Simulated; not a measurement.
Debugging a single point in a Gaussian basis of C₂H₅AlFNS, SMILES CS[C]1(F)[NH][AlH]1 (the Python package of the program (0.2.0)).

`energy.py`:
```python
'''Single point of C2H5AlFNS.'''

import sys

import dft as az
import numpy as np
import pandas as pd


def main() -> None:
    geometry_ang = [
        ('C', (-1.7617, 0.3602, -0.85)),
        ('S', (-1.1205, 0.6995, 0.7943)),
        ('C', (0.3351, -0.3147, 0.5092)),
        ('F', (0.2393, -1.6338, 0.1834)),
        ('N', (1.3661, 0.3459, -0.3412)),
        ('Al', (1.9162, 0.1584, 1.5272)),
        ('H', (-1.9914, -0.6738, -0.997)),
        ('H', (-1.0642, 0.7724, -1.6486)),
        ('H', (-2.7567, 0.985, -0.9197)),
        ('H', (1.9121, -0.3634, -0.8286)),
        ('H', (2.9912, -0.3928, 2.5916)),
    ]
    mol = az.Crystal.molecule()
    for symbol, xyz in geometry_ang:
        mol = mol.atom(symbol, xyz)

    setup = (
        mol.calculation()
        .basis(gaussian='def2-SVP')
        .functional('B3LYP', dispersion='d3bj')
        .forces()  # minus the gradient of the free energy
    )
    try:
        data = setup.run().report
    except az.DftError as error:
        sys.exit(f'{type(error).__name__}: {error}')

    print('reference energy %16.6f eV' % data['reference_energy_ev'])
    print('total energy     %16.6f eV' % data['total_energy'])
    print('occupied orbitals outside the frozen core (up, down):', data['n_occupied'], ' frozen:', data['n_frozen'], ' virtual:', data['n_virtual'])

    symbols = [site.symbol for site in mol.cartesian_sites]
    print('forces (eV/A)')
    for symbol, f in zip(symbols, data['forces_ev_ang']):
        print(f'  {symbol:2s} {f[0]:9.4f} {f[1]:9.4f} {f[2]:9.4f}')

    charges = data['charge_distribution']
    table = pd.DataFrame({'atom': symbols, 'mulliken': charges['mulliken_charges_e'], 'lowdin': charges['lowdin_charges_e']})
    print(table.round(3).to_string())
    print('dipole (e A):', np.round(charges['dipole_moment_e_ang'], 4) + 0.0)


if __name__ == '__main__':
    main()
```

```console
$ python energy.py
reference energy    -23782.752346 eV
Traceback (most recent call last):
  File "energy.py", line 55, in <module>
    main()
    ~~~~^^
  File "energy.py", line 40, in main
    print('total energy     %16.6f eV' % data['total_energy'])
                                         ~~~~^^^^^^^^^^^^^^^^
KeyError: 'total_energy'
```

Why does it end like this?

The fault: the report has no such key (the free energy stands under free_energy_ev). Mended:

```diff
--- before
+++ after
@@ -39,3 +39,3 @@
     print('reference energy %16.6f eV' % data['reference_energy_ev'])
-    print('total energy     %16.6f eV' % data['total_energy'])
+    print('total energy     %16.6f eV' % data['free_energy_ev'])
     print('occupied orbitals outside the frozen core (up, down):', data['n_occupied'], ' frozen:', data['n_frozen'], ' virtual:', data['n_virtual'])
```

With that change:

Running `python energy.py` prints:
```text
reference energy    -23782.752346 eV
total energy        -23783.233752 eV
occupied orbitals outside the frozen core (up, down): [31, 31]  frozen: 0  virtual: [86, 86]
forces (eV/A)
  C    -1.9263    3.4229   -1.2545
  S     0.3839   -1.4513   -0.5646
  C     1.4025    1.3569    1.6980
  F    -1.0724   -0.5222   -0.2825
  N     0.8670    0.0449    1.9122
  Al   -0.3803   -0.3770   -0.9927
  H    -0.0979   -1.0013   -0.0894
  H    -0.5752   -0.5873    0.8225
  H     1.5596   -1.1957   -0.1393
  H    -0.0980   -0.2188   -0.6408
  H    -0.0629    0.5288   -0.4690
   atom  mulliken  lowdin
0     C    -0.117  -0.114
1     S     0.005   0.346
2     C    -0.008  -0.363
3     F    -0.209   0.065
4     N    -0.356  -0.042
5    Al     0.504   0.219
6     H     0.057  -0.028
7     H     0.072  -0.001
8     H     0.051   0.007
9     H     0.106   0.000
10    H    -0.106  -0.091
dipole (e A): [0.3556 0.0829 0.1624]
```

What to keep in mind:
- Total energies depend on the basis set; only differences at equal settings carry meaning.
- The geometry is a force-field or estimated start, not a minimum of this method, and the basis set is short of its limit.
- The Löwdin charges here are taken after orthogonalising the functions within each atom; they differ from plain Löwdin charges, and their signs can be unphysical.
- Total less reference energy is the dispersion correction.
- b3lyp holds the VWN-RPA fit, as in Gaussian; the form of ORCA and Turbomole is b3lyp5.
- Run time: 7.7 s on 1 thread of Arm Neoverse V1, with other jobs on the host, peak memory 0.37 GiB.
